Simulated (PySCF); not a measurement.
# One shape, several levels: ZrNH3IOF (SMILES [NH2][Zr]([OH])([F])[I])

Wanted: a comparison of 6 runs (HF/STO-3G, HF/3-21G, HF/def2-SVP, BP86/STO-3G, M06-2X/def2-SVPD, MP2/STO-3G) of ZrNH3IOF. 

Program for the calculation: PySCF 2.14.0.

2 further runs of the same task are left out: 2 set aside as unsound or not needed.

**1. The system as given**

The species is ZrNH3IOF (8 atoms), meant as a singlet with charge 0. SMILES: `[NH2][Zr]([OH])([F])[I]`. The shape comes from GFN2-xTB, which is rough for such elements, and wasn't checked as a minimum. This is one conformer, not always the lowest.

Bond lengths: N1–Zr2 2.009 Å, Zr2–O3 1.860 Å, Zr2–F4 1.867 Å, Zr2–I5 2.776 Å, N1–H6 1.028 Å, N1–H7 1.025 Å, O3–H8 0.962 Å. Angles: N1–Zr2–O3 109.5°, N1–Zr2–F4 105.4°, N1–Zr2–I5 112.1°, O3–Zr2–F4 113.4°, O3–Zr2–I5 112.4°, F4–Zr2–I5 103.8°, Zr2–N1–H6 117.3°, Zr2–N1–H7 124.8°, Zr2–O3–H8 139.3°, H6–N1–H7 106.2°.

**2. Energy and gradient at HF/STO-3G (run 1)**

run.py

```python
# [NH2][Zr]([OH])([F])[I]
import pyscf.grad
from pyscf import gto, scf

mol = gto.M(
    atom='''
N      2.186016     1.725603     0.400225
Zr    -0.778662    -0.335937    -0.770555
O     -2.398856    -1.744142     2.012766
F      0.565671    -2.742144    -2.973352
I     -4.045053     2.440808    -3.794891
H      3.873655     1.461155    -0.523794
H      2.633806     2.062031     2.254273
H     -2.036596    -2.867376     3.395309
''',
    max_memory=1860,
    unit='bohr',
    verbose=4,
    basis='sto-3g',
    spin=0,
    charge=0,
)

myscf = scf.RHF(mol)
myscf.conv_tol = 1e-10
myscf.kernel()
if not myscf.converged:
    myscf = myscf.newton().run(myscf.mo_coeff, myscf.mo_occ)

energy = myscf.e_tot
print(f'total energy: {energy:.8f} hartree')
grad = myscf.Gradients().kernel()
dip = myscf.dip_moment()
pop, q = myscf.mulliken_pop()
```

The run is started by

```bash
$ OMP_NUM_THREADS=1 python run.py
```

Log:

```text
PySCF version 2.14.0

[... 62 lines left out ...]
converged SCF energy = -10581.4772032826
total energy: -10581.47720328 hartree
[... 11 lines left out ...]
Dipole moment(X, Y, Z, Debye):  2.84937, -2.76893,  4.00819
[... 81 lines left out ...]
charge of    7H =      0.21554
```

It took 14 s on 1 thread of Intel Xeon at 2.70GHz, shared host; peak memory 0.14 GiB.

**3. Energy and forces at HF/3-21G (run 2)**

job.py

```python
from pyscf import gto

mol = gto.M(
    atom='''
N        1.156790       0.913150       0.211790
Zr      -0.412050      -0.177770      -0.407760
O       -1.269420      -0.922960       1.065110
F        0.299340      -1.451080      -1.573430
I       -2.140550       1.291620      -2.008170
H        2.049850       0.773210      -0.277180
H        1.393750       1.091180       1.192910
H       -1.077720      -1.517350       1.796720
''',
    charge=0,
    basis='3-21g',
    verbose=4,
    max_memory=1860,
)

mf = mol.RHF()
mf.conv_tol = 1e-10
mf.kernel()
if not mf.converged:
    mf = mf.newton().run(mf.mo_coeff, mf.mo_occ)

e_tot = mf.e_tot
print('E = %.10f Eh' % e_tot)
grad = mf.nuc_grad_method().kernel()
mf.analyze()
```

The run is started by

```bash
$ OMP_NUM_THREADS=1 python job.py
```

Log:

```text
PySCF version 2.14.0

[... 92 lines left out ...]
MO #5   energy= -168.243568198803  occ= 2
[... 18 lines left out ...]
MO #24  energy= -13.0744436100492  occ= 2
[... 18 lines left out ...]
MO #43  energy= -1.59057310140132  occ= 2
[... 18 lines left out ...]
MO #62  energy= 0.0684942164787481 occ= 0
[... 18 lines left out ...]
MO #81  energy= 0.913720942333727  occ= 0
[... 18 lines left out ...]
MO #100 energy= 3.82383184736979   occ= 0
[... 111 lines left out ...]
Dipole moment(X, Y, Z, Debye):  3.78757, -2.40565,  5.25007
```

Wall time 16 s (1 thread of Intel Xeon at 2.70GHz, shared host); peak memory 0.21 GiB.

**4. Energy and gradient at HF/def2-SVP (core potential) (run 3)**

calc.py

```python
import pyscf.grad
from pyscf import gto

system = gto.M(
    atom='''
N      2.186016     1.725603     0.400225
Zr    -0.778662    -0.335937    -0.770555
O     -2.398856    -1.744142     2.012766
F      0.565671    -2.742144    -2.973352
I     -4.045053     2.440808    -3.794891
H      3.873655     1.461155    -0.523794
H      2.633806     2.062031     2.254273
H     -2.036596    -2.867376     3.395309
''',
    spin=0,
    ecp={'Zr': 'def2-svp', 'I': 'def2-svp'},
    max_memory=1860,
    unit='bohr',
    verbose=4,
    basis='def2-svp',
)

hf = system.RHF()
hf.conv_tol = 1e-10
hf.kernel()
if not hf.converged:
    hf = hf.newton().run(hf.mo_coeff, hf.mo_occ)

etot = hf.e_tot
print(f'total energy: {etot:.8f} hartree')
grad = hf.Gradients().kernel()
hf.analyze()
```

The run is started by

```bash
$ OMP_NUM_THREADS=1 python calc.py
```

Log:

```text
PySCF version 2.14.0

[... 98 lines left out ...]
MO #9   energy= -2.24803732566147  occ= 2
[... 20 lines left out ...]
MO #30  energy= -0.403520346088218 occ= 2
[... 20 lines left out ...]
MO #51  energy= 0.437792416556931  occ= 0
[... 20 lines left out ...]
MO #72  energy= 1.18318701530179   occ= 0
[... 20 lines left out ...]
MO #93  energy= 2.43268688832393   occ= 0
[... 20 lines left out ...]
MO #114 energy= 56.6517586204235   occ= 0
[... 125 lines left out ...]
Dipole moment(X, Y, Z, Debye):  2.96007, -1.71485,  4.54440
```

It took 23 s on 1 thread of Intel Xeon at 2.70GHz, shared host; peak memory 0.28 GiB.

Runs 4 to 5 aren't shown in full; the table further down has their settings and results.

**5. Energy and forces at MP2/STO-3G (run 6)**

calc.py

```python
# [NH2][Zr]([OH])([F])[I]
import pyscf.grad
from pyscf import gto, scf, mp

mol = gto.M(
    atom='''
N    1.156790   0.913150   0.211790
Zr  -0.412050  -0.177770  -0.407760
O   -1.269420  -0.922960   1.065110
F    0.299340  -1.451080  -1.573430
I   -2.140550   1.291620  -2.008170
H    2.049850   0.773210  -0.277180
H    1.393750   1.091180   1.192910
H   -1.077720  -1.517350   1.796720
''',
    spin=0,
    basis='sto-3g',
    max_memory=1860,
    verbose=4,
)

mf = scf.RHF(mol)
mf.conv_tol = 1e-10
mf.kernel()
if not mf.converged:
    mf = mf.newton().run(mf.mo_coeff, mf.mo_occ)

pt = mp.MP2(mf, frozen=35).run()
e_tot = pt.e_tot
print('E = %.10f Eh' % e_tot)
grad = pt.Gradients().kernel()
mf.analyze()
```

The run is started by

```bash
$ OMP_NUM_THREADS=1 python calc.py
```

Log:

```text
PySCF version 2.14.0

[... 90 lines left out ...]
MO #2   energy= -643.555186499449  occ= 2
[... 13 lines left out ...]
MO #16  energy= -23.2812147000801  occ= 2
[... 13 lines left out ...]
MO #30  energy= -6.83612194354143  occ= 2
[... 13 lines left out ...]
MO #44  energy= -1.53064714630314  occ= 2
[... 13 lines left out ...]
MO #58  energy= -0.285742247872718 occ= 2
[... 13 lines left out ...]
MO #72  energy= 1.03606615470887   occ= 0
[... 83 lines left out ...]
Dipole moment(X, Y, Z, Debye):  2.84938, -2.76893,  4.00819
```

It took 22 s on 1 thread of Intel Xeon at 2.70GHz, shared host; peak memory 0.46 GiB.

**6. Overview of the runs**

```csv
run,level,core potential,integration grid,energy (Eh),dipole moment (D) of the reference,HOMO energy (eV),LUMO energy (eV),wall time
1,HF/STO-3G,–,–,-10581.477203,5.64,-6.58,7.71,14 s
2,HF/3-21G,–,–,-10638.877623,6.91,-9.44,1.02,16 s
3,HF/def2-SVP (core potential),def2-svp,–,-573.753459,5.69,-9.68,1.35,23 s
4,BP86/STO-3G,–,5,-10587.019845,5.78,-2.79,2.85,41 s
5,M06-2X/def2-SVPD (core potential),def2-svp,5,-576.206734,5.16,-8.36,-0.62,3 min
6,MP2/STO-3G,–,–,-10581.685960,5.64,-6.58,7.71,22 s
```

**7. Results**

```
                                           quantity            value
                                run 6: total energy  -10581.68596 Eh
        run 6: dipole moment (Hartree–Fock density)           5.64 D
         run 6: HOMO energy (Hartree–Fock orbitals)         -6.58 eV
         run 6: LUMO energy (Hartree–Fock orbitals)          7.71 eV
       run 6: HOMO–LUMO gap (Hartree–Fock orbitals)         14.28 eV
run 6: correlation energy (35 core orbitals frozen)       -208.8 mEh
                    run 6: largest force on an atom       3.666 eV/Å
```

Over runs 1, 2, 3, 4, 5 the dipole moment (its size) runs from 5.16 D (M06-2X/def2-SVPD) to 6.91 D (HF/3-21G). The two ends differ in method and basis and core potential. Over runs 1, 2, 3, 4, 5 the HOMO–LUMO gap runs from 5.63 eV (BP86/STO-3G) to 14.28 eV (HF/STO-3G). Exact exchange widens orbital gaps. Totals of different functionals can't be ranked against each other. Some runs of one species differ in core potentials or relativity; totals across that change don't compare. In runs 1, 4, 6 the basis is minimal, so the values are rough. In runs 1, 2, 4, 6 relativity is left out where basis or elements ask for it. All runs together took 5 min, the longest 3 min.
